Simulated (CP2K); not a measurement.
**BSiNH4O (SMILES OB1N[SiH2]1): MNDO**

What is the energy difference between two shapes of BSiNH4O at MNDO? 

The calculation is run with CP2K 2026.2.

3 further runs of the same task are left out: 1 that didn't finish, 2 set aside as unsound or not needed.

## 1. The system as given

The species is BSiNH4O (8 atoms), meant as a singlet with charge 0. As SMILES, `OB1N[SiH2]1`. The coordinates come from a GFN2-xTB relaxation. This is one conformer, not always the lowest.

Bond lengths: O1–B2 1.340 Å, B2–N3 1.399 Å, B2–Si4 1.905 Å, N3–Si4 1.772 Å, O1–H5 0.959 Å, N3–H6 1.008 Å, Si4–H7 1.467 Å, Si4–H8 1.467 Å. Some angles: O1–B2–N3 137.9°, O1–B2–Si4 159.4°, N3–B2–Si4 62.7°, B2–N3–Si4 72.8°, B2–Si4–N3 44.5°, B2–O1–H5 115.9°, B2–N3–H6 142.1°, Si4–N3–H6 145.2°, B2–Si4–H7 125.9°, B2–Si4–H8 125.9°.

## 2. Energy and forces at MNDO

Contents of calc.inp:

```
&force_eval
  method QS
  &dft
    ! Quickstep
    &qs
      method MNDO
      eps_default 1.0E-10
      &se
        &coulomb
          cutoff [angstrom] 50
          rc_range [angstrom] 0
        &end coulomb
        &exchange
          cutoff [angstrom] 50
          rc_range [angstrom] 0
        &end exchange
      &end se
    &end qs
    &poisson
      periodic NONE
      poisson_solver ANALYTIC
    &end poisson
    ! self-consistent field
    &scf
      scf_guess ATOMIC
      eps_scf 1.0E-07
      max_scf 30
      &ot
        minimizer CG
        preconditioner FULL_ALL
      &end ot
      &outer_scf
        eps_scf 1.0E-07
        max_scf 5
      &end outer_scf
    &end scf
    &print
      &moments
        periodic F
        reference COM
        max_moment 1
      &end moments
      &mo_cubes
        nlumo 3
        nhomo -1
        write_cube F
      &end mo_cubes
      &hirshfeld OFF
      &end hirshfeld
    &end print
  &end dft
  &subsys
    &cell
      abc 14.5 16.8 14.2
      periodic NONE
    &end cell
    &coord
      SCALED T
      O    0.58587241   0.60111369   0.56089120
      B    0.55648207   0.52881964   0.53452852
      N    0.47754966   0.49491667   0.49457570
      Si   0.55786207   0.41691667   0.51294894
      H    0.54330345   0.64403036   0.55139824
      H    0.41412759   0.50883512   0.47069754
      H    0.51995517   0.35596964   0.57600528
      H    0.58142690   0.37744643   0.42399472
    &end coord
  &end subsys
  ! extra output
  &print
    &forces ON
    &end forces
  &end print
&end force_eval

&global
  project calc
  run_type ENERGY_FORCE
  print_level MEDIUM
&end global
```

Started as:

```bash
$ OMP_NUM_THREADS=1 cp2k.psmp -i calc.inp > calc.out 2>&1
```

What it wrote:

```text
CP2K| version string:                                       CP2K version 2026.2
[...]
 GLOBAL| Method name                                                        CP2K
[...]
 GLOBAL| Run type                                                   ENERGY_FORCE
[...]
                             - Atoms:                                          8
[...]
                             - Spherical basis functions:                     20
[...]
 Number of electrons:                                                         22
[...]
     1 OT CG       0.15E+00    0.0     0.40890472       -22.4762031041 -2.25E+01
[...]
     7 OT CG       0.41E+00    0.0     0.00000009       -27.3871076507 -8.03E-12
  *** SCF run converged in     7 steps ***
  Core-core repulsion energy [eV]:                           1198.78763930645300
  Core Hamiltonian energy [eV]:                             -1186.33828293776628
  Two-electron integral energy [eV]:                        -1515.38091074732779
  Electronic energy [eV]:                                   -1944.02873831143029
  Total energy [eV]:                                         -745.24109900497717
  Atomic reference energy [eV]:                               742.32021775603596
  Heat of formation [kcal/mol]:                               -67.35712708919930
[...]
 SE_DIPOLE| Moment [Debye]          0.25149523       1.00896662       0.27118945
 SE_DIPOLE| Derivative [a.u.]       0.00000000       0.00000000       0.00000000
 *** WARNING in qs_scf_post_se.F:140 :: Printing of MO cube files not ***
 *** implemented for Semi-Empirical method.                           ***
 ENERGY| Total FORCE_EVAL ( QS ) energy [hartree]            -27.387107650735423
 FORCES| Atomic forces [hartree/bohr]
 FORCES|   Atom     x               y               z               |f|
 FORCES|      1 -1.31645673E-02  9.47382765E-03 -3.72752375E-03   1.66419252E-02
 FORCES|      2 -2.92742853E-03 -2.48991463E-02 -5.61110520E-03   2.56908899E-02
 FORCES|      3  3.30352636E-03  2.39722340E-03  1.85107722E-03   4.48179131E-03
 FORCES|      4 -3.22860826E-02 -1.20236751E-02 -1.52186685E-02   3.76638788E-02
 FORCES|      5  7.72724122E-03 -7.06577194E-03  2.01478189E-03   1.06627734E-02
 FORCES|      6  1.95848761E-02 -1.57303119E-03  7.74820120E-03   2.11205213E-02
 FORCES|      7  1.77946159E-02  2.04415467E-02 -1.50670243E-02   3.10083925E-02
 FORCES|      8 -3.21811456E-05  1.32490268E-02  2.80102614E-02   3.09856821E-02
 FORCES| Sum     2.77555756E-16 -3.60822483E-16 -3.74700271E-16
 FORCES| Total atomic force                                       5.89601861E-16
[...]
```

Run time: 1 s. Hardware: 1 thread of Arm Neoverse N1, shared host; peak memory 0.14 GiB.

## 3. The distorted shape, same level

Contents of mol.inp:

```
&GLOBAL
  PROJECT mol
  RUN_TYPE ENERGY_FORCE
  PRINT_LEVEL MEDIUM
&END GLOBAL
&FORCE_EVAL
  METHOD QUICKSTEP
  &DFT
    &QS
      METHOD MNDO
      EPS_DEFAULT 1.0E-10
      &SE
        &COULOMB
          CUTOFF [angstrom] 50
          RC_RANGE [angstrom] 0
        &END COULOMB
        &EXCHANGE
          CUTOFF [angstrom] 50
          RC_RANGE [angstrom] 0
        &END EXCHANGE
      &END SE
    &END QS
    &POISSON
      PERIODIC NONE
      POISSON_SOLVER ANALYTIC
    &END POISSON
    &SCF
      SCF_GUESS ATOMIC
      EPS_SCF 1.0E-07
      MAX_SCF 30
      &OT
        MINIMIZER CG
        PRECONDITIONER FULL_ALL
      &END OT
      &OUTER_SCF
        EPS_SCF 1.0E-07
        MAX_SCF 5
      &END OUTER_SCF
    &END SCF
    &PRINT
      &MOMENTS
        PERIODIC F
        REFERENCE COM
        MAX_MOMENT 1
      &END MOMENTS
      &MO_CUBES
        NLUMO 3
        NHOMO -1
        WRITE_CUBE F
      &END MO_CUBES
      &HIRSHFELD OFF
      &END HIRSHFELD
    &END PRINT
  &END DFT
  &SUBSYS
    &CELL
      ABC 14.4 16.9 14.1
      PERIODIC NONE
    &END CELL
    &COORD
      SCALED T
      O    0.58027431   0.60619917   0.56611124
      B    0.55221688   0.53295740   0.53232181
      N    0.47738812   0.50330467   0.49850266
      Si   0.55941312   0.42888107   0.51364642
      H    0.53450764   0.64557852   0.55699762
      H    0.41662875   0.52319018   0.47132535
      H    0.52885389   0.35442148   0.57607500
      H    0.58337125   0.38011059   0.42392500
    &END COORD
  &END SUBSYS
  &PRINT
    &FORCES ON
    &END FORCES
  &END PRINT
&END FORCE_EVAL
```

Started as:

```bash
$ OMP_NUM_THREADS=1 cp2k.psmp -i mol.inp -o mol.out
```

What it wrote:

```text
CP2K| version string:                                       CP2K version 2026.2
[...]
 GLOBAL| Method name                                                        CP2K
[...]
 GLOBAL| Run type                                                   ENERGY_FORCE
[...]
                             - Atoms:                                          8
[...]
                             - Spherical basis functions:                     20
[...]
 Number of electrons:                                                         22
[...]
     1 OT CG       0.15E+00    0.0     0.40730941       -22.4376521473 -2.24E+01
[...]
     7 OT CG       0.45E+00    0.0     0.00000004       -27.3529874958 -1.55E-12
  *** SCF run converged in     7 steps ***
  Core-core repulsion energy [eV]:                           1214.10054836096765
  Core Hamiltonian energy [eV]:                             -1185.71977497156490
  Two-electron integral energy [eV]:                        -1545.38683152385079
  Electronic energy [eV]:                                   -1958.41319073349041
  Total energy [eV]:                                         -744.31264237252276
  Atomic reference energy [eV]:                               742.32021775603596
  Heat of formation [kcal/mol]:                               -45.94640681027200
[...]
 SE_DIPOLE| Moment [Debye]          0.79671138       0.47538153       0.68062934
 SE_DIPOLE| Derivative [a.u.]       0.00000000       0.00000000       0.00000000
 *** WARNING in qs_scf_post_se.F:140 :: Printing of MO cube files not ***
 *** implemented for Semi-Empirical method.                           ***
 ENERGY| Total FORCE_EVAL ( QS ) energy [hartree]            -27.352987495826778
 FORCES| Atomic forces [hartree/bohr]
 FORCES|   Atom     x               y               z               |f|
 FORCES|      1 -1.06549797E-02 -2.65219899E-02 -1.52599305E-02   3.24007719E-02
 FORCES|      2  1.20011874E-01  9.47720125E-02  7.29703569E-02   1.69438063E-01
 FORCES|      3 -1.27818642E-01 -2.75566870E-02 -6.35592178E-02   1.45384836E-01
 FORCES|      4 -7.47722188E-03 -1.16569887E-01 -1.85104517E-02   1.18267004E-01
 FORCES|      5  1.35405915E-03  5.69759188E-03  1.72087007E-03   6.10388591E-03
 FORCES|      6  1.29677844E-02 -1.23267263E-02  1.00241213E-02   2.05084036E-02
 FORCES|      7  1.69793959E-02  5.02551957E-02 -2.51953246E-02   5.87255392E-02
 FORCES|      8 -5.36226948E-03  3.22504899E-02  3.78095764E-02   4.99841184E-02
 FORCES| Sum     1.31838984E-16 -1.44328993E-15  2.22044605E-16
 FORCES| Total atomic force                                       1.46620979E-15
[...]
```

It took 0.99 s on 1 thread of Arm Neoverse N1, shared host; peak memory 0.14 GiB.

## 4. Results

At MNDO:

```
                                                  quantity           value
                                 first shape: total energy    -27.38711 Eh
                                first shape: dipole moment          1.07 D
    first shape: heat of formation at this unrelaxed shape  -67.4 kcal/mol
                     first shape: largest force on an atom      1.937 eV/Å
                             distorted shape: total energy    -27.35299 Eh
                            distorted shape: dipole moment          1.15 D
distorted shape: heat of formation at this unrelaxed shape  -45.9 kcal/mol
                 distorted shape: largest force on an atom      8.713 eV/Å
                    energy change with the atoms displaced        0.928 eV
```

In words: With the atoms displaced the energy rises by 0.93 eV (89.6 kJ/mol). The first shape isn't relaxed at this level, so the change isn't measured from a minimum. The largest force (first shape) is 1.94 eV/Å: the shape isn't a stationary point for this species at this level.
